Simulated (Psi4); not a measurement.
# CHAuO (SMILES [H][Au]<-[C-]#[O+]) at MP3/def2-SVPD (core potential)

What is the vertical ionisation energy of CHAuO at MP3/def2-SVPD (core potential)? 

The calculation is run with Psi4 1.11.

3 further runs of the same task are left out: 1 that didn't finish, 2 set aside as unsound or not needed.

## Step 1: Starting point

The species is CHAuO (4 atoms), meant as a singlet with charge 0. SMILES: `[H][Au]<-[C-]#[O+]`. The shape comes from GFN2-xTB, which is rough for such elements, and wasn't checked as a minimum.

Bond lengths: Au1–C2 1.890 Å, C2–O3 1.136 Å, Au1–H4 1.452 Å. Angles: Au1–C2–O3 149.2°, C2–Au1–H4 166.0°.

## Step 2: A single-point energy at MP3/def2-SVPD (core potential)

The input, job.dat:

```
memory 1600 mb

molecule molecule1 {
  0 1
  Au
  C 1 r2
  O 2 r3 1 a3
  H 1 r4 2 a4 3 d4

  r2 = 1.889885
  r3 = 1.136155
  a3 = 149.17072
  r4 = 1.451616
  a4 = 165.99183
  d4 = 0.10162
  units angstrom
  symmetry c1
}

set {
  reference rhf
  puream true
  e_convergence 1e-09
  d_convergence 1e-08
  scf_type pk
  num_frozen_docc 2
  mp_type conv
}

e_tot = energy('mp3/def2-SVPD')
```

Run with:

```
psi4 -n 1 job.dat job.out
```

job.out:

```text
Psi4 1.11 release

   => Loading Basis Set <=

    Name: DEF2-SVPD
    Role: ORBITAL
    Keyword: BASIS

    !!!  WARNING: ECP capability is in beta. Please check occupations closely.  !!!

         ---------------------------------------------------------
                                   SCF
                              RHF Reference
                        1 Threads,   1525 MiB Core
         ---------------------------------------------------------

  ==> Geometry <==

    Molecular point group: c1
    Full point group: C1

    Geometry (in Angstrom), charge = 0, multiplicity = 1:

       Center              X                  Y                   Z               Mass
    ------------   -----------------  -----------------  -----------------  -----------------
         AU           0.000002779504     0.042781499424    -0.296910084621   196.966568790000
         C            0.000002779504     0.042781499424     1.592974915379    12.000000000000
         O            0.000002779504    -0.539477208169     2.568589071414    15.994914619570
         H           -0.000620426396    -0.308596481095    -1.705356795675     1.007825032230

  Running in c1 symmetry.

  Rotational constants: A =     10.41967  B =      0.10550  C =      0.10444 [cm^-1]
  Rotational constants: A = 312373.92689  B =   3162.76907  C =   3131.06719 [MHz]
  Nuclear repulsion =   90.657720272482464

  Charge       = 0
  Multiplicity = 1
  Electrons    = 34
  Nalpha       = 17
  Nbeta        = 17

  ==> Algorithm <==

  SCF Algorithm Type is PK.
  DIIS enabled.
  MOM disabled.
  Fractional occupation disabled.
  Guess Type is SAD.
  Energy threshold   = 1.00e-09
  Density threshold  = 1.00e-08
  Integral threshold = 1.00e-12

  ==> Primary Basis <==

  Basis Set: DEF2-SVPD
    Blend: DEF2-SVPD
    Number of shells: 34
    Number of basis functions: 86
    Number of Cartesian functions: 95
    Spherical Harmonics?: true
    Max angular momentum: 3

  Core potential: DEF2-SVPD
    Number of shells: 4
    Number of ECP primitives: 14
    Number of ECP core electrons: 60
    Max angular momentum: 3

  ==> Integral Setup <==

  Using in-core PK algorithm.
   Calculation information:
      Number of atoms:                   4
      Number of AO shells:              34
      Number of primitives:             55
      Number of atomic orbitals:        95
      Number of basis functions:        86

      Integral cutoff                 1.00e-12
      Number of threads:                 1

  Performing in-core PK
  Using 13998822 doubles for integral storage.
  We computed 169070 shell quartets total.
  Whereas there are 177310 unique shell quartets.

  ==> DiskJK: Disk-Based J/K Matrices <==

    J tasked:                  Yes
    K tasked:                  Yes
    wK tasked:                  No
    Memory [MiB]:             1144
    Schwarz Cutoff:          1E-12

  Minimum eigenvalue in the overlap matrix is 3.9654448039E-04.
  Reciprocal condition number of the overlap matrix is 6.5937967672E-05.
    Using symmetric orthogonalization.

  ==> Pre-Iterations <==

  SCF Guess: Superposition of Atomic Densities via on-the-fly atomic UHF (no occupation information).

   -------------------------
    Irrep   Nso     Nmo
   -------------------------
     A         86      86
   -------------------------
    Total      86      86
   -------------------------

  ==> Iterations <==

                        Total Energy        Delta E     RMS |[F,P]|

   @RHF iter SAD:  -247.24475180110625   -2.47245e+02   0.00000e+00
   @RHF iter   1:  -247.92983594701718   -6.85084e-01   3.80814e-03 ADIIS/DIIS
   @RHF iter   2:  -247.95698879614295   -2.71528e-02   3.13134e-03 ADIIS/DIIS
   @RHF iter   3:  -247.98312516855165   -2.61364e-02   4.57181e-04 ADIIS/DIIS
   @RHF iter   4:  -247.98459197985525   -1.46681e-03   1.64788e-04 ADIIS/DIIS
   @RHF iter   5:  -247.98476555432808   -1.73574e-04   7.25648e-05 DIIS
   @RHF iter   6:  -247.98480632079489   -4.07665e-05   1.55596e-05 DIIS
   @RHF iter   7:  -247.98480912201856   -2.80122e-06   6.34000e-06 DIIS
   @RHF iter   8:  -247.98480945610100   -3.34082e-07   1.75846e-06 DIIS
   @RHF iter   9:  -247.98480949643226   -4.03313e-08   5.81069e-07 DIIS
   @RHF iter  10:  -247.98480950099903   -4.56677e-09   2.00826e-07 DIIS
   @RHF iter  11:  -247.98480950159257   -5.93531e-10   9.24531e-08 DIIS
   @RHF iter  12:  -247.98480950167524   -8.26788e-11   2.95790e-08 DIIS
   @RHF iter  13:  -247.98480950169017   -1.49214e-11   1.19318e-08 DIIS
   @RHF iter  14:  -247.98480950169301   -2.84217e-12   5.21041e-09 DIIS
  Energy and wave function converged.

  ==> Post-Iterations <==

    Orbital Energies [Eh]
    ---------------------

    Doubly Occupied:

       1A    -20.709153     2A    -11.432463     3A     -4.768053
       4A     -2.815560     5A     -2.789885     6A     -2.789509
       7A     -1.542858     8A     -0.855357     9A     -0.759224
      10A     -0.689043    11A     -0.688529    12A     -0.534621
      13A     -0.519174    14A     -0.502536    15A     -0.502447
      16A     -0.488011    17A     -0.369453

    Virtual:

      18A      0.044541    19A      0.049887    20A      0.102364
      21A      0.126197    22A      0.144279    23A      0.156375
      24A      0.160765    25A      0.167792    26A      0.173104
      27A      0.232916    28A      0.278738    29A      0.315990
      30A      0.317225    31A      0.320489    32A      0.348516
      33A      0.380231    34A      0.390184    35A      0.404946
      36A      0.508679    37A      0.516153    38A      0.551101
      39A      0.568462    40A      0.636755    41A      0.636967
      42A      0.649885    43A      0.684158    44A      0.692560
      45A      0.702054    46A      0.725432    47A      0.727083
      48A      0.751983    49A      0.768345    50A      0.821084
      51A      0.908062    52A      0.971117    53A      0.973723
      54A      1.137983    55A      1.230489    56A      1.279873
      57A      1.558314    58A      1.573508    59A      1.620956
      60A      1.681516    61A      1.769950    62A      1.787685
      63A      1.805351    64A      1.810629    65A      1.815429
      66A      1.816349    67A      1.835638    68A      1.871727
      69A      2.017941    70A      2.036397    71A      2.050644
      72A      2.093037    73A      2.094723    74A      2.209281
      75A      2.351103    76A      2.430086    77A      2.730824
      78A      2.895766    79A      3.116713    80A      3.116880
      81A      3.295953    82A      3.541511    83A      3.743985
      84A      4.182142    85A     43.716565    86A    202.992116

    Final Occupation by Irrep:
              A
    DOCC [    17 ]
    NA   [    17 ]
    NB   [    17 ]

  @RHF Final Energy:  -247.98480950169301

   => Energetics <=

    Nuclear Repulsion Energy =             90.6577202724824645
    One-Electron Energy =                -571.7733096619900834
    Two-Electron Energy =                 233.1307798878145832
    Total Energy =                       -247.9848095016930074

Computation Completed

Properties will be evaluated at   0.000000,   0.000000,   0.000000 [a0]

Properties computed using the SCF density matrix

 Multipole Moments:

 ------------------------------------------------------------------------------------
     Multipole            Electronic (a.u.)      Nuclear  (a.u.)        Total (a.u.)
 ------------------------------------------------------------------------------------

 L = 1.  Multiply by 2.5417464519 to convert [e a0] to [Debye]
 Dipole X            :          0.0013427           -0.0009991            0.0003436
 Dipole Y            :          7.0688893           -6.7177433            0.3511460
 Dipole Z            :        -42.0439631           43.0100035            0.9660404
 Magnitude           :                                                    1.0278802

 ------------------------------------------------------------------------------------

	total time  =          2 seconds =       0.03 minutes
 MINTS: Wrapper to libmints.

   Calculation information:
      Number of threads:                 1
      Number of atoms:                   4
      Number of AO shells:              34
      Number of SO shells:              34
      Number of primitives:             55
      Number of atomic orbitals:        95
      Number of basis functions:        86

      Number of irreps:                  1
      Integral cutoff                 1.00e-12
      Number of functions per irrep: [  86 ]

 OEINTS: Overlap, kinetic, potential, dipole, and quadrupole integrals
         stored in file 35.

      Computing two-electron integrals...done
      Computed 4036686 non-zero two-electron integrals.
        Stored in file 33.

  Module OCC Options:
  ----------------------------------------------------------------------------
  ACTIVE                        => (empty)
  BASIS_RELATIVISTIC            => (empty)
  BENCH                         => (empty)
  CACHELEVEL                    => (empty)
  CCL_ENERGY                    => (empty)
  CC_MAXITER                    => (empty)
  CC_TYPE                       => (empty)
  CEPA_OS_SCALE                 => (empty)
  CEPA_SOS_SCALE                => (empty)
  CEPA_SS_SCALE                 => (empty)
  CEPA_TYPE                     => (empty)
  CI_TYPE                       => (empty)
  CUBEPROP_BASIS_FUNCTIONS      => (empty)
  CUBEPROP_FILEPATH             => (empty)
  CUBEPROP_ISOCONTOUR_THRESHOLD => (empty)
  CUBEPROP_ORBITALS             => (empty)
  CUBEPROP_TASKS                => (empty)
  CUBIC_BASIS_TOLERANCE         => (empty)
  CUBIC_BLOCK_MAX_POINTS        => (empty)
  CUBIC_GRID_OVERAGE            => (empty)
  CUBIC_GRID_SPACING            => (empty)
  CUTOFF                        => (empty)
  DDX                           => (empty)
  DEBUG                         => (empty)
  DERTYPE                       => (empty)
  DF_BASIS_CC                   => (empty)
  DIE_IF_NOT_CONVERGED          => (empty)
  DIIS_MAX_VECS                 => (empty)
  DIIS_MIN_VECS                 => (empty)
  DKH_ORDER                     => (empty)
  DOCC                          => (empty)
  DO_DIIS                       => (empty)
  DO_LEVEL_SHIFT                => (empty)
  DO_SCS                        => (empty)
  DO_SOS                        => (empty)
  E3_SCALE                      => (empty)
  EA_POLES                      => (empty)
  EKT_EA                        => (empty)
  EKT_IP                        => (empty)
  EP_EA_POLES                   => (empty)
  EP_IP_POLES                   => (empty)
  EP_MAXITER                    => (empty)
  EXTERNAL_POTENTIAL_SYMMETRY   => (empty)
  E_CONVERGENCE                 => 1e-09           !
  FREEZE_CORE                   => (empty)
  FREEZE_CORE_POLICY            => (empty)
  FROZEN_DOCC                   => (empty)
  FROZEN_UOCC                   => (empty)
  INTEGRAL_PACKAGE              => (empty)
  IP_POLES                      => (empty)
  LEVEL_SHIFT                   => (empty)
  LITERAL_CFOUR                 => (empty)
  LS_THC_BASIS_TOLERANCE        => (empty)
  LS_THC_DF                     => (empty)
  LS_THC_PRUNING_SCHEME         => (empty)
  LS_THC_RADIAL_POINTS          => (empty)
  LS_THC_SPHERICAL_POINTS       => (empty)
  LS_THC_S_EPSILON              => (empty)
  LS_THC_WEIGHTS_TOLERANCE      => (empty)
  MAT_NUM_COLUMN_PRINT          => (empty)
  MAX_MOGRAD_CONVERGENCE        => (empty)
  MAX_RADIAL_MOMENT             => (empty)
  MBIS_D_CONVERGENCE            => (empty)
  MBIS_MAXITER                  => (empty)
  MBIS_PRUNING_SCHEME           => (empty)
  MBIS_RADIAL_POINTS            => (empty)
  MBIS_SPHERICAL_POINTS         => (empty)
  MOGRAD_DAMPING                => (empty)
  MOLDEN_WITH_VIRTUAL           => (empty)
  MO_MAXITER                    => (empty)
  MO_READ                       => (empty)
  MO_STEP_MAX                   => (empty)
  MO_WRITE                      => (empty)
  MP2_OS_SCALE                  => (empty)
  MP2_SOS_SCALE                 => (empty)
  MP2_SOS_SCALE2                => (empty)
  MP2_SS_SCALE                  => (empty)
  MP2_TYPE                      => (empty)
  MP_TYPE                       => CONV            !
  NAT_ORBS                      => (empty)
  NUM_FROZEN_DOCC               => 2               !
  NUM_FROZEN_UOCC               => (empty)
  NUM_GPUS                      => (empty)
  OCC_ORBS_PRINT                => (empty)
  OEPROP                        => (empty)
  OPT_METHOD                    => (empty)
  ORBITAL_OPTIMIZER_PACKAGE     => (empty)
  ORB_OPT                       => FALSE           !
  ORB_RESP_SOLVER               => (empty)
  ORTH_TYPE                     => (empty)
  OS_SCALE                      => (empty)
  PARENT_SYMMETRY               => (empty)
  PCG_BETA_TYPE                 => (empty)
  PCG_CONVERGENCE               => (empty)
  PCG_MAXITER                   => (empty)
  PCM                           => (empty)
  PE                            => (empty)
  PRINT                         => (empty)
  PRINT_NOONS                   => (empty)
  PROPERTIES                    => (empty)
  PROPERTIES_ORIGIN             => (empty)
  PUREAM                        => TRUE            !
  QC_MODULE                     => (empty)
  RAS1                          => (empty)
  RAS2                          => (empty)
  RAS3                          => (empty)
  RAS4                          => (empty)
  RELATIVISTIC                  => (empty)
  RELAXED                       => (empty)
  REMP_A                        => (empty)
  RESTRICTED_DOCC               => (empty)
  RESTRICTED_UOCC               => (empty)
  RMS_MOGRAD_CONVERGENCE        => (empty)
  R_CONVERGENCE                 => (empty)
  SCF_TYPE                      => PK              !
  SCREENING                     => (empty)
  SCS_TYPE                      => (empty)
  SOCC                          => (empty)
  SOS_TYPE                      => (empty)
  SPIN_SCALE_TYPE               => NONE            !
  SS_SCALE                      => (empty)
  SYMMETRIZE                    => (empty)
  TPDM_ABCD_TYPE                => (empty)
  WFN                           => (empty)
  WFN_TYPE                      => OMP3            !
  WRITER_FILE_LABEL             => (empty)
  ZORA_BASIS_TOLERANCE          => (empty)
  ZORA_NR_DEBUG                 => (empty)
  ZORA_PRUNING_SCHEME           => (empty)
  ZORA_RADIAL_POINTS            => (empty)
  ZORA_SPHERICAL_POINTS         => (empty)

 ==============================================================================
 ==============================================================================
 ==============================================================================

                             MP3

 ==============================================================================
 ==============================================================================
 ==============================================================================

	MO spaces per irreps...

	IRREP   FC    OCC   VIR  FV
	==============================
	   A     2    15    69    0
	==============================

	Computing MP2 energy using SCF MOs (Canonical MP2)...
	==============================================================================
	Nuclear Repulsion Energy (a.u.)    :    90.65772027248246
	SCF Energy (a.u.)                  :  -247.98480950169301
	REF Energy (a.u.)                  :  -247.98480950169301
	Alpha-Alpha Contribution (a.u.)    :    -0.11575405124109
	Alpha-Beta Contribution (a.u.)     :    -0.49610541046752
	Beta-Beta Contribution (a.u.)      :    -0.11575405124109
	Scaled_SS Correlation Energy (a.u.):    -0.07716936749406
	Scaled_OS Correlation Energy (a.u.):    -0.59532649256103
	SCS-MP2 Total Energy (a.u.)        :  -248.65730536174809
	SOS-MP2 Total Energy (a.u.)        :  -248.62974653530080
	SCSN-MP2 Total Energy (a.u.)       :  -248.39226376206165
	SCS-MP2-VDW Total Energy (a.u.)    :  -248.73557847833251
	SOS-PI-MP2 Total Energy (a.u.)     :  -248.67935707634754
	MP2 Correlation Energy (a.u.)      :    -0.72761351294970
	MP2 Total Energy (a.u.)            :  -248.71242301464270
	==============================================================================

	Computing MP3 energy using SCF MOs (Canonical MP3)...
	==============================================================================
	Nuclear Repulsion Energy (a.u.)    :    90.65772027248246
	SCF Energy (a.u.)                  :  -247.98480950169301
	REF Energy (a.u.)                  :  -247.98480950169301
	Alpha-Alpha Contribution (a.u.)    :    -0.09555747466520
	Alpha-Beta Contribution (a.u.)     :    -0.48039995302856
	Beta-Beta Contribution (a.u.)      :    -0.09555747466520
	MP2.5 Correlation Energy (a.u.)    :    -0.69956420765433
	MP2.5 Total Energy (a.u.)          :  -248.68437370934734
	SCS-MP3 Total Energy (a.u.)        :  -248.64328070910040
	3rd Order Energy (a.u.)            :     0.05609861059071
	MP3 Correlation Energy (a.u.)      :    -0.67151490235897
	MP3 Total Energy (a.u.)            :  -248.65632440405199
	==============================================================================

	total time  =          4 seconds =       0.07 minutes

    Psi4 run time: 0:00:06.04
```

Wall time 7.2 s (1 thread of Intel Xeon Platinum 8375C at 2.90GHz (Ice Lake), shared host); peak memory 0.54 GiB.

(Part 1 of 2 ends here.)
